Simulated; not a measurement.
# La2S: what a guessed cell relaxes into, part 2 of 2

The task: take a trial cell of La2S to zero force and stress.

DFT PBE, scalar-relativistic, plane waves, PAW. The steps go on from the part before.

### 4 Final relaxation

The end of the coarse run is made exact in the group found at a tolerance of 0.06 Å and reduced to its primitive cell.

File input.yaml:

```yaml
crystal:
  lattice:
    - [3.9697962305, 0.0, 0.0]
    - [0.0, 3.9697962305, 0.0]
    - [0.0, 0.0, 7.7760295725]
  atoms:
    - { symbol: La, position: [0.0, 0.0, 0.0] }
    - { symbol: La, position: [0.0, 0.0, 0.5] }
    - { symbol: S, position: [0.5, 0.5, 0.0] }
basis:
  ecutwfc: 420
kpoints:
  mp_grid: { grid: [12, 12, 6] }
hamiltonian:
  xc: pbe
scf:
  occupations: { method: gaussian, width: 0.1 }
output:
  forces: true
  stress: true
  eigenvalues: true
relax:
  adjacent_minimum: "off"
  f_tol: 0.01
  max_steps: 80
  cell: { stress_tol: 0.05 }
```

Started as:

```console
$ dft run input.yaml --threads 1 --pin off --max-ram 2560MiB --backend cpu --events-out ev --progress --plain --runs-dir out
```

Output:

```text
Warning: RAYON_NUM_THREADS=1 ignored (pool sized by the plan → 1); use --threads N
Engine: dft, aarch64-unknown-linux-gnu
Pseudopotentials: kind: paw
Pseudopotential: La, paw, valence charge 11, recommended cutoff 420 eV (normal), La.paw
Pseudopotential: S, paw, valence charge 6, recommended cutoff 420 eV (normal), S.paw
Functional definition: PBE
  parameter kappa = 0.804
  parameter beta = 0.06672455060314922
  exchange = pbe_x(kappa = kappa, mu = beta*pi^2/3)
  correlation = pbe_c(beta = beta)
Crystal: 3 atoms, lattice volume = 122.545 Å³
Basis set: ecut = 420 eV, 2401 PW (Γ), exchange–correlation on 54×54×108 points (8 copies of the dense FFT grid, shifted against one another)
Bands: 18, of which v1, the nominal top of the filled ones, is band 14 counted from 1 (13 counted from 0)
Symmetry: 16 space group operations
Space group: P4/mmm (ITA 123), of the structure as read, at distance tolerance 5.0e-5 Å
k-points: 112 of 864
Non-local potential: La, projectors of the file, l = 0: 3, l = 1: 2, l = 2: 2, l = 3: 3
Non-local potential: S, projectors of the file, l = 0: 2, l = 1: 2, l = 2: 2
PAW form: soft (Blöchl's): semilocal exchange-correlation on the pseudo side does not see the compensation charge
PAW one-centre angular grid: La, 590 points (default); XC on 64 Gauss nodes
PAW one-centre angular grid: S, 110 points (default); XC on 64 Gauss nodes
Initial density: superposition of atomic densities (neutral atoms: chi_scale 0, normalization atom), corrected by the library's trained network
Initial wavefunctions: pseudopotential atomic-orbital guess
Functional: x = pbe(κ = 0.804, μ = 0.2195149727645171), c = pbe(β = 0.06672455060314922)
SCF iter   1: F=—  HF=-13403.984840 eV  |F-HF|=—  |Δ(HF+E_count)|=         —  Δρ=4.49e-3  dr2=9.34e-2  ethr=1.77e-3  ⟨swp⟩=5.3  Hψ=9923  notcnv=0
preconditioner: auto → Kerker (q_TF=auto, 2.133 Å⁻¹)  [metal: Δε(μ)=0.018 eV  Ē_g=2.776 eV  σ=0.100 eV  W_gap=0.10  n_scr=16 (ndim 8)  ℏωp=10.6 eV  f_vac=0.000  D(μ)=5.56/eV (n_scr^D=46)]
SCF iter   2: F=—  HF=-13403.973574 eV  |F-HF|=—  |Δ(HF+E_count)|=   1.13e-2  Δρ=2.37e-3  dr2=2.62e-2  ethr=3.33e-4  ⟨swp⟩=2.5  Hψ=3321  notcnv=0
SCF iter   3: F=—  HF=-13403.971149 eV  |F-HF|=—  |Δ(HF+E_count)|=   2.43e-3  Δρ=7.31e-4  dr2=1.47e-3  ethr=9.35e-5  ⟨swp⟩=2.2  Hψ=2779  notcnv=0
SCF iter   4: F=—  HF=-13403.971208 eV  |F-HF|=—  |Δ(HF+E_count)|=   5.97e-5  Δρ=3.38e-4  dr2=2.04e-4  ethr=5.24e-6  ⟨swp⟩=2.2  Hψ=2967  notcnv=0
SCF iter   5: F=—  HF=-13403.971206 eV  |F-HF|=—  |Δ(HF+E_count)|=   2.02e-6  Δρ=1.02e-4  dr2=1.66e-5  ethr=7.29e-7  ⟨swp⟩=2.1  Hψ=2961  notcnv=0
SCF iter   6: F=—  HF=-13403.971282 eV  |F-HF|=—  |Δ(HF+E_count)|=   7.54e-5  Δρ=2.73e-5  dr2=1.42e-6  ethr=5.93e-8  ⟨swp⟩=2.3  Hψ=3454  notcnv=0
SCF iter   7: F=—  HF=-13403.971283 eV  |F-HF|=—  |Δ(HF+E_count)|=   9.74e-7  Δρ=1.12e-5  dr2=5.78e-7  ethr=5.07e-9  ⟨swp⟩=2.7  Hψ=3416  notcnv=0
SCF iter   8: F=-13403.971283 eV  HF=-13403.971283 eV  |F-HF|=1.01e-8  |Δ(HF+E_count)|=   1.50e-8  Δρ=3.93e-6  dr2=3.60e-8  ethr=3.57e-10  ⟨swp⟩=6.0  Hψ=10511  notcnv=0
SCF 1 converged in 8 iterations: F = -13403.971283 eV  dr2 = 3.60e-8
relax step   1: F+E_penalty+E_count = -13403.97128272 eV  Δ(F+E_penalty+E_count) = +0.000e0 eV  max|allowed force component| = 1.897e-29 eV/Å  Δτ_max = 0.0000 Å  P = -0.244 GPa  Ω = 122.545 Å³  (8 SCF iters, dr2 threshold 1.00e-7 eV, accepted)
Crystal: 3 atoms, lattice volume = 121.667 Å³
Initial density: handed on by an earlier stage of this run
Initial wavefunctions: those handed on with the density
iter 1 solved again at ethr=1.09e-6 eV; its pass at ethr=3.10e-3 eV (dr2=3.05e-4 eV) is discarded
SCF iter   1: F=—  HF=-13403.972260 eV  |F-HF|=—  |Δ(HF+E_count)|=         —  Δρ=3.06e-4  dr2=3.22e-4  ethr=1.09e-6  ⟨swp⟩=2.1  Hψ=16335  notcnv=0
preconditioner: auto → Kerker (q_TF=auto, 2.136 Å⁻¹)  [metal: Δε(μ)=0.009 eV  Ē_g=2.855 eV  σ=0.100 eV  W_gap=0.05  n_scr=16 (ndim 8)  ℏωp=10.6 eV  f_vac=0.000  D(μ)=5.74/eV (n_scr^D=54)]
SCF iter   2: F=—  HF=-13403.972213 eV  |F-HF|=—  |Δ(HF+E_count)|=   4.64e-5  Δρ=1.41e-4  dr2=4.17e-5  ethr=1.09e-6  ⟨swp⟩=2.0  Hψ=2359  notcnv=0
SCF iter   3: F=—  HF=-13403.972265 eV  |F-HF|=—  |Δ(HF+E_count)|=   5.19e-5  Δρ=6.09e-5  dr2=1.09e-5  ethr=1.49e-7  ⟨swp⟩=1.7  Hψ=2246  notcnv=0
SCF iter   4: F=—  HF=-13403.972263 eV  |F-HF|=—  |Δ(HF+E_count)|=   2.50e-6  Δρ=1.91e-5  dr2=8.93e-7  ethr=3.88e-8  ⟨swp⟩=2.0  Hψ=2630  notcnv=0
SCF iter   5: F=-13403.972263 eV  HF=-13403.972263 eV  |F-HF|=1.64e-8  |Δ(HF+E_count)|=   4.63e-8  Δρ=6.35e-6  dr2=7.68e-8  ethr=1.07e-9  ⟨swp⟩=7.2  Hψ=10612  notcnv=0
SCF 2 converged in 5 iterations: F = -13403.972263 eV  dr2 = 7.68e-8
relax step   2: F+E_penalty+E_count = -13403.97226283 eV  Δ(F+E_penalty+E_count) = -9.801e-4 eV  max|allowed force component| = 3.123e-31 eV/Å  Δτ_max = 0.0000 Å  P = -0.033 GPa  Ω = 121.667 Å³  energy of the carried Pulay correction = +1.680e-5 eV  (5 SCF iters, dr2 threshold 3.00e-7 eV, accepted)
Crystal: 3 atoms, lattice volume = 120.834 Å³
iter 1 solved again at ethr=8.76e-6 eV; its pass at ethr=3.10e-3 eV (dr2=2.45e-3 eV) is discarded
SCF iter   1: F=—  HF=-13403.973644 eV  |F-HF|=—  |Δ(HF+E_count)|=         —  Δρ=7.51e-4  dr2=2.66e-3  ethr=8.76e-6  ⟨swp⟩=2.2  Hψ=16167  notcnv=0
preconditioner: auto → Kerker (q_TF=auto, 2.138 Å⁻¹)  [metal: Δε(μ)=0.010 eV  Ē_g=2.864 eV  σ=0.100 eV  W_gap=0.06  n_scr=16 (ndim 8)  ℏωp=10.7 eV  f_vac=0.000  D(μ)=5.78/eV (n_scr^D=54)]
SCF iter   2: F=—  HF=-13403.973321 eV  |F-HF|=—  |Δ(HF+E_count)|=   3.24e-4  Δρ=3.36e-4  dr2=3.50e-4  ethr=8.76e-6  ⟨swp⟩=1.4  Hψ=2078  notcnv=0
SCF iter   3: F=—  HF=-13403.973251 eV  |F-HF|=—  |Δ(HF+E_count)|=   6.96e-5  Δρ=1.33e-4  dr2=6.25e-5  ethr=1.25e-6  ⟨swp⟩=2.0  Hψ=2686  notcnv=0
SCF iter   4: F=—  HF=-13403.973301 eV  |F-HF|=—  |Δ(HF+E_count)|=   5.06e-5  Δρ=4.10e-5  dr2=3.90e-6  ethr=2.23e-7  ⟨swp⟩=2.1  Hψ=2855  notcnv=0
SCF iter   5: F=—  HF=-13403.973301 eV  |F-HF|=—  |Δ(HF+E_count)|=   2.24e-7  Δρ=1.39e-5  dr2=4.51e-7  ethr=1.39e-8  ⟨swp⟩=2.1  Hψ=2849  notcnv=0
SCF iter   6: F=-13403.973301 eV  HF=-13403.973301 eV  |F-HF|=9.37e-9  |Δ(HF+E_count)|=   8.49e-8  Δρ=5.10e-6  dr2=7.05e-8  ethr=6.23e-10  ⟨swp⟩=7.5  Hψ=10544  notcnv=0
SCF 3 converged in 6 iterations: F = -13403.973301 eV  dr2 = 7.05e-8
relax step   3: F+E_penalty+E_count = -13403.97330134 eV  Δ(F+E_penalty+E_count) = -1.039e-3 eV  max|allowed force component| = 5.916e-31 eV/Å  Δτ_max = 0.0000 Å  P = +0.042 GPa  Ω = 120.834 Å³  energy of the carried Pulay correction = +3.248e-5 eV  (6 SCF iters, dr2 threshold 1.74e-7 eV, accepted)
Crystal: 3 atoms, lattice volume = 120.289 Å³
iter 1 solved again at ethr=1.19e-5 eV; its pass at ethr=3.10e-3 eV (dr2=3.35e-3 eV) is discarded
SCF iter   1: F=—  HF=-13403.974358 eV  |F-HF|=—  |Δ(HF+E_count)|=         —  Δρ=8.86e-4  dr2=3.64e-3  ethr=1.19e-5  ⟨swp⟩=2.2  Hψ=16283  notcnv=0
preconditioner: auto → Kerker (q_TF=auto, 2.140 Å⁻¹)  [metal: Δε(μ)=0.006 eV  Ē_g=2.854 eV  σ=0.100 eV  W_gap=0.03  n_scr=16 (ndim 8)  ℏωp=10.7 eV  f_vac=0.000  D(μ)=5.88/eV (n_scr^D=54)]
SCF iter   2: F=—  HF=-13403.973902 eV  |F-HF|=—  |Δ(HF+E_count)|=   4.56e-4  Δρ=4.14e-4  dr2=5.57e-4  ethr=1.19e-5  ⟨swp⟩=1.2  Hψ=2053  notcnv=0
SCF iter   3: F=—  HF=-13403.973793 eV  |F-HF|=—  |Δ(HF+E_count)|=   1.10e-4  Δρ=1.50e-4  dr2=8.02e-5  ethr=1.99e-6  ⟨swp⟩=1.8  Hψ=2439  notcnv=0
SCF iter   4: F=—  HF=-13403.973843 eV  |F-HF|=—  |Δ(HF+E_count)|=   5.03e-5  Δρ=4.47e-5  dr2=4.42e-6  ethr=2.86e-7  ⟨swp⟩=2.0  Hψ=2660  notcnv=0
SCF iter   5: F=—  HF=-13403.973843 eV  |F-HF|=—  |Δ(HF+E_count)|=   4.13e-7  Δρ=1.44e-5  dr2=4.21e-7  ethr=1.58e-8  ⟨swp⟩=2.3  Hψ=3288  notcnv=0
SCF iter   6: F=—  HF=-13403.973843 eV  |F-HF|=—  |Δ(HF+E_count)|=   1.04e-7  Δρ=5.23e-6  dr2=8.72e-8  ethr=1.66e-10  ⟨swp⟩=8.2  Hψ=11244  notcnv=0
SCF iter   7: F=-13403.973843 eV  HF=-13403.973843 eV  |F-HF|=1.26e-10  |Δ(HF+E_count)|=   1.39e-8  Δρ=1.61e-6  dr2=5.59e-9  ethr=1.66e-10  ⟨swp⟩=5.7  Hψ=8555  notcnv=0
SCF 4 converged in 7 iterations: F = -13403.973843 eV  dr2 = 5.59e-9
relax step   4: F+E_penalty+E_count = -13403.97384337 eV  Δ(F+E_penalty+E_count) = -5.420e-4 eV  max|allowed force component| = 2.063e-30 eV/Å  Δτ_max = 0.0000 Å  P = -0.001 GPa  Ω = 120.289 Å³  energy of the carried Pulay correction = +4.252e-5 eV  (7 SCF iters, dr2 threshold 4.64e-8 eV, accepted)
Initial wavefunctions: pseudopotential atomic-orbital guess (no wavefunctions were taken with the density)
iter 1 solved again at ethr=3.15e-7 eV; its pass at ethr=3.10e-3 eV (dr2=8.81e-5 eV) is discarded
SCF iter   1: F=—  HF=-13403.973737 eV  |F-HF|=—  |Δ(HF+E_count)|=         —  Δρ=6.96e-6  dr2=2.57e-8  ethr=3.15e-7  ⟨swp⟩=4.3  Hψ=17154  notcnv=0
eigensolver tolerance schedule: the retry pair's looser diagonalisation over-reported the residual by 3425.98 of it (diagonalisation noise at 0.53 of the residual, at the tolerance the schedule requests for it); recorded, not acted on — ethr = c·dr2/N_el stays at c = 1.0e-1
preconditioner: auto → Kerker (q_TF=auto, 2.140 Å⁻¹)  [metal: Δε(μ)=0.003 eV  Ē_g=2.860 eV  σ=0.100 eV  W_gap=0.02  n_scr=16 (ndim 8)  ℏωp=10.7 eV  f_vac=0.000  D(μ)=5.91/eV (n_scr^D=54)]
SCF iter   2: F=—  HF=-13403.973801 eV  |F-HF|=—  |Δ(HF+E_count)|=   6.34e-5  Δρ=3.86e-6  dr2=5.80e-9  ethr=9.18e-11  ⟨swp⟩=3.4  Hψ=4738  notcnv=0
SCF iter   3: F=—  HF=-13403.973801 eV  |F-HF|=—  |Δ(HF+E_count)|=   8.03e-9  Δρ=1.63e-6  dr2=1.35e-9  ethr=2.07e-11  ⟨swp⟩=2.3  Hψ=3614  notcnv=0
SCF iter   4: F=—  HF=-13403.973801 eV  |F-HF|=—  |Δ(HF+E_count)|=   1.83e-9  Δρ=2.43e-7  dr2=1.20e-10  ethr=4.83e-12  ⟨swp⟩=2.1  Hψ=3123  notcnv=0
SCF iter   5: F=—  HF=-13403.973801 eV  |F-HF|=—  |Δ(HF+E_count)|=  7.46e-11  Δρ=9.99e-8  dr2=3.52e-11  ethr=1.00e-12  ⟨swp⟩=7.3  Hψ=10818  notcnv=0
SCF iter   6: F=-13403.973801 eV  HF=-13403.973801 eV  |F-HF|=1.82e-12  |Δ(HF+E_count)|=  7.28e-12  Δρ=3.43e-8  dr2=2.94e-12  ethr=1.00e-12  ⟨swp⟩=6.5  Hψ=9331  notcnv=0
SCF 5 converged in 6 iterations: F = -13403.973801 eV  dr2 = 2.94e-12
relax step   5: F+E_penalty+E_count = -13403.97380084 eV  Δ(F+E_penalty+E_count) = +4.253e-5 eV  max|allowed force component| = 2.038e-30 eV/Å  Δτ_max = 0.0000 Å  P = -0.001 GPa  Ω = 120.289 Å³  stress off target by 1.74e-2 GPa  SCF on the basis re-selected at this cell (its energy is not comparable with the rows above)  (6 SCF iters)
basis re-selected at this cell: Δ(F+E_penalty+E_count) = +4.253e-5 eV, ΔP = +0.000 GPa vs the last step (what re-selecting the basis moved, of the pressure what is left beyond the Pulay correction that the steps carried, after the strain that the cell walked since its last selection, with what the two solves' SCF thresholds leave and, on support functions, any second-order correction that the steps lacked; it is no measure of the basis error at this ecutwfc). This SCF's stress stands 1.74e-2 GPa from its target on what of the cell is left free (relax.cell.stress_tol is 5.00e-2 GPa) and its largest allowed force component is 2.04e-30 eV/Å (relax.f_tol is 1.00e-2 eV/Å): within both
SCF converged after 6 iterations
Free energy (F): -13403.973801 eV
Harris-Foulkes:  -13403.973801 eV  (|F-HF|=1.82e-12)
Internal energy: -13403.944229 eV  (E = F + TS)
E sigma→0 (E₀):  -13403.959015 eV
Entropy (-TS):   -0.029572 eV (-9.857 meV/atom)
Fermi energy:    7.490203 eV
--- Per-component energies (eV) ---
  E_band       = -175.562738
  E_kinetic    = 489.434284
  E_local      = -1171.606474  (includes V_loc(G=0)·N_el)
  E_nonlocal   = 219.002125
  E_hartree    = 399.515218
  E_xc         = -373.635615
  E_vxc        = -379.608885  (∫ρ·V_xc dr)
  E_paw        = -11432.879824  (= ΣΔE_a)
  E_vpaw       = -131.814192  (= ΣTr[D̂ρ^β])
  E_aug_tail   = 0.000001  (compensation charges beyond the density's cutoff)
  E_ewald      = -1533.773945
  E_smearing   = -0.029572  (= −TS)
  E_closure    = -0.000000  (closes the sum)
  Σ components = -13403.973801   (vs F -13403.973801, Δ=0.00e0)
--- Forces (eV/Å), atoms counted from 1 ---
  atom   1  La     0.00000000     0.00000000     0.00000000
  atom   2  La     0.00000000     0.00000000     0.00000000
  atom   3  S      0.00000000     0.00000000     0.00000000
  max |Σ_I F_I| component: 3.35e-30 eV/Å
--- Stress (GPa, compression-positive) ---
        0.007030       0.000000       0.000000
        0.000000       0.007030       0.000000
        0.000000       0.000000      -0.017365
  P = ⅓ Tr σ = -0.0011 GPa (-0.011 kbar)
--- Band table (eV; the first three rows and the last of 112) ---
  k-point 0: bands = ["-26.2443", "-25.3235", "-10.0168", "-9.6249", "-9.6249", "-9.0122", "-8.9565", "-8.9565", "-5.6325", "4.2819", "4.9821", "4.9821", "5.1845", "6.5720", "6.8192", "7.3083", "8.2195", "8.2514"]
  k-point 1: bands = ["-26.2442", "-25.3237", "-9.9951", "-9.6246", "-9.6246", "-9.0396", "-8.9569", "-8.9569", "-5.6320", "4.1871", "4.9819", "4.9819", "5.4184", "6.5904", "6.8812", "7.2753", "8.2273", "8.2424"]
  k-point 2: bands = ["-26.2439", "-25.3241", "-9.9477", "-9.6240", "-9.6240", "-9.0985", "-8.9576", "-8.9576", "-5.6312", "4.0587", "4.9814", "4.9814", "5.8798", "6.6325", "7.0668", "7.2053", "8.2223", "8.2416"]
  k-point 111: bands = ["-26.1828", "-25.2395", "-9.9906", "-9.9906", "-9.8312", "-9.4576", "-9.4576", "-9.0107", "-5.6164", "4.6052", "4.9259", "4.9259", "6.9733", "7.5693", "7.5693", "7.9302", "7.9302", "8.2140"]
--- Relaxed structure (4 steps of the walk, 4 accepted, 1 SCFs on fresh bases) ---
  F+E_penalty+E_count = -13403.97380084 eV   max|allowed force component| = 2.038e-30 eV/Å   (the final SCF, on the basis selected at the relaxed cell)
  cell:  # Å, volume = 120.2888 Å³
    - [3.967085869514896, -4.088646248691587e-35, 0.0]
    - [-4.088646248691587e-35, 3.967085869514896, 0.0]
    - [0.0, 0.0, 7.643321673079703]
  atoms:
    - { symbol: La, position: [-1.8192967276162904e-35, -1.7687607074047267e-36, 0.0] }
    - { symbol: La, position: [-1.1825428729505887e-34, -4.800921920098544e-36, 0.5] }
    - { symbol: S, position: [0.5, 0.5, 0.0] }
```

Wall time 1.7 min (1 thread of Arm Neoverse V1, shared host); peak memory 0.54 GiB.

Step by step:

```
step  E - E(step 1) (eV/cell)  largest force component (eV/Å)  pressure (GPa)  volume (Å³)
   1                   0.0000                          0.0000           -0.24       122.54
   2                  -0.0010                          0.0000           -0.03       121.67
   3                  -0.0020                          0.0000            0.04       120.83
   4                  -0.0026                          0.0000            0.00       120.29
   5                  -0.0025                          0.0000            0.00       120.29
```

Step 1 is the start. Step 5 repeats the geometry before it on a plane-wave basis chosen anew for that cell, so its energy need not be comparable with the rows above.

|  | before | after | change |
| --- | --- | --- | --- |
| a (Å) | 3.970 | 3.967 | -0.1 % |
| b (Å) | 3.970 | 3.967 | -0.1 % |
| c (Å) | 7.776 | 7.643 | -1.7 % |
| volume (Å³/atom) | 40.85 | 40.10 | -1.8 % |
| shortest distance (Å) | 2.807 | 2.805 | -0.1 % |
| space group (0.01 Å) | P4/mmm | P4/mmm | same |

Forces and stress were held to the start's 16 operations: a distortion of lower symmetry was not tested.

### 5 The same system, input altered

File input.yaml:

```yaml
crystal:
  lattice:
    - [3.9670858695, 0.0, 0.0]
    - [0.0, 3.9670858695, 0.0]
    - [0.0, 0.0, 7.6433216731]
  atoms:
    - { symbol: La, position: [0.0, 0.0, 0.0] }
    - { symbol: La, position: [0.0, 0.0, 0.5] }
    - { symbol: S, position: [0.5, 0.5, 0.0] }
basis:
  ecutwfc: "120 eV"
kpoints:
  mp_grid: { grid: [12, 12, 6] }
hamiltonian:
  xc: pbe
scf:
  occupations: { method: gaussian, width: 0.1 }
  max_iter: 50
output:
  forces: true
  eigenvalues: true
  stress: true
```

Started as:

```console
$ dft run input.yaml --threads 1 --pin off --max-ram 2560MiB --backend cpu --events-out ev --progress --plain --runs-dir out
```

Output, cut to the lines that bear on the results:

```text
Warning: basis.ecutwfc = 120 eV is below the records' recommended 420 eV, and the density's cutoff is lower with it unless basis.ecutrho_ratio is high enough to keep the records' density cutoff: compare with a run at a higher cutoff
Warning: RAYON_NUM_THREADS=1 ignored (pool sized by the plan → 1); use --threads N
[...]
Pseudopotentials: kind: paw
Pseudopotential: La, paw, valence charge 11, recommended cutoff 420 eV (normal), La.paw
Pseudopotential: S, paw, valence charge 6, recommended cutoff 420 eV (normal), S.paw
Functional definition: PBE
[...]
Crystal: 3 atoms, lattice volume = 120.289 Å³
Basis set: ecut = 120 eV, 369 PW (Γ), exchange–correlation on 30×30×60 points (8 copies of the dense FFT grid, shifted against one another)
Bands: 18, of which v1, the nominal top of the filled ones, is band 14 counted from 1 (13 counted from 0)
Symmetry: 16 space group operations
Space group: P4/mmm (ITA 123), of the structure as read, at distance tolerance 4.9e-5 Å
k-points: 112 of 864
[...]
the search or the solves at the SCF's close seem to have found levels that the self-consistency loop had missed (the run counts 1). By its estimate they hold under 1e-12 electrons; where the run keeps them, the occupations were computed again with them
[...]
SCF converged after 8 iterations
Free energy (F): -13393.982129 eV
[...]
E sigma→0 (E₀):  -13393.969769 eV
Entropy (-TS):   -0.024719 eV (-8.240 meV/atom)
Fermi energy:    7.650255 eV
[...]
--- Forces (eV/Å), atoms counted from 1 ---
  atom   1  La    -0.00000000     0.00000000     0.00000000
  atom   2  La     0.00000000     0.00000000     0.00000000
  atom   3  S     -0.00000000    -0.00000000    -0.00000000
[...]
--- Stress (GPa, compression-positive) ---
        2.034264       0.000000      -0.000000
        0.000000       2.034264       0.000000
       -0.000000       0.000000       0.694420
  P = ⅓ Tr σ = 1.5876 GPa (15.876 kbar)
--- Band table (eV; the first three rows and the last of 112) ---
  k-point 0: bands = ["-25.5688", "-24.9628", "-10.1521", "-9.7317", "-9.7317", "-9.3385", "-9.3182", "-9.3182", "-5.4494", "4.3720", "5.2166", "5.2166", "5.4368", "6.5716", "6.8849", "7.3253", "9.1240", "9.1240"]
[...]
```

Run time: 3.8 s. Hardware: 1 thread of Arm Neoverse V1, shared host; peak memory 0.32 GiB.

### 6 A look at that input

The program finished normally, with warnings (cutoff below recommended). Its log warns: «basis.ecutwfc = 120 eV is below the records' recommended 420 eV ...»

In the input, basis.ecutwfc is 120 eV. With so few plane waves the basis is incomplete by a wide margin. The potentials' recommended cutoff is 420 eV.

The way back: set basis.ecutwfc to 420.

```
    run     ending  energy change  pressure (GPa)  gap (eV)  force (eV/Å)  cycles     time
 step 4  converged              0             0.0      0.00          0.00       -  1.7 min
altered  converged  +3.33 eV/atom             1.6      0.00          0.00       8    3.8 s
```

Changing the cutoff moves the energy by +3.33 eV/atom, and the pressure goes from 0.0 to 1.6 GPa. The lower cutoff gives the higher energy: the smaller basis describes the state less well. The log warns that the cutoff is under what these potentials recommend, so the shift is basis error.

### 7 What came out

The summary covers parts 1 to 2. Changes of volume or cell count from the first structure of part 1.

```
                              quantity                                                                      value
symmetry at the end (tolerance 0.05 Å)                                               space group P4/mmm (No. 123)
                     conventional cell  a = 3.967 Å, b = 3.967 Å, c = 7.643 Å, α = 90.00°, β = 90.00°, γ = 90.00°
                                volume                                                              40.10 Å³/atom
              energy over the elements                                                              -0.57 eV/atom
                       gap on the mesh                                                               none (metal)
```

In words: The symmetry goes from space group Cmmm (No. 65) to space group P4/mmm (No. 123), and the volume per atom grows by 26.3 % from the first guess. A negative formation energy is needed for stability but isn't enough; other structures and compounds were not set against it here. No finished test with a distortion of lower symmetry is shown, so the end may be a saddle point. The runs treat La without spin-orbit coupling. 
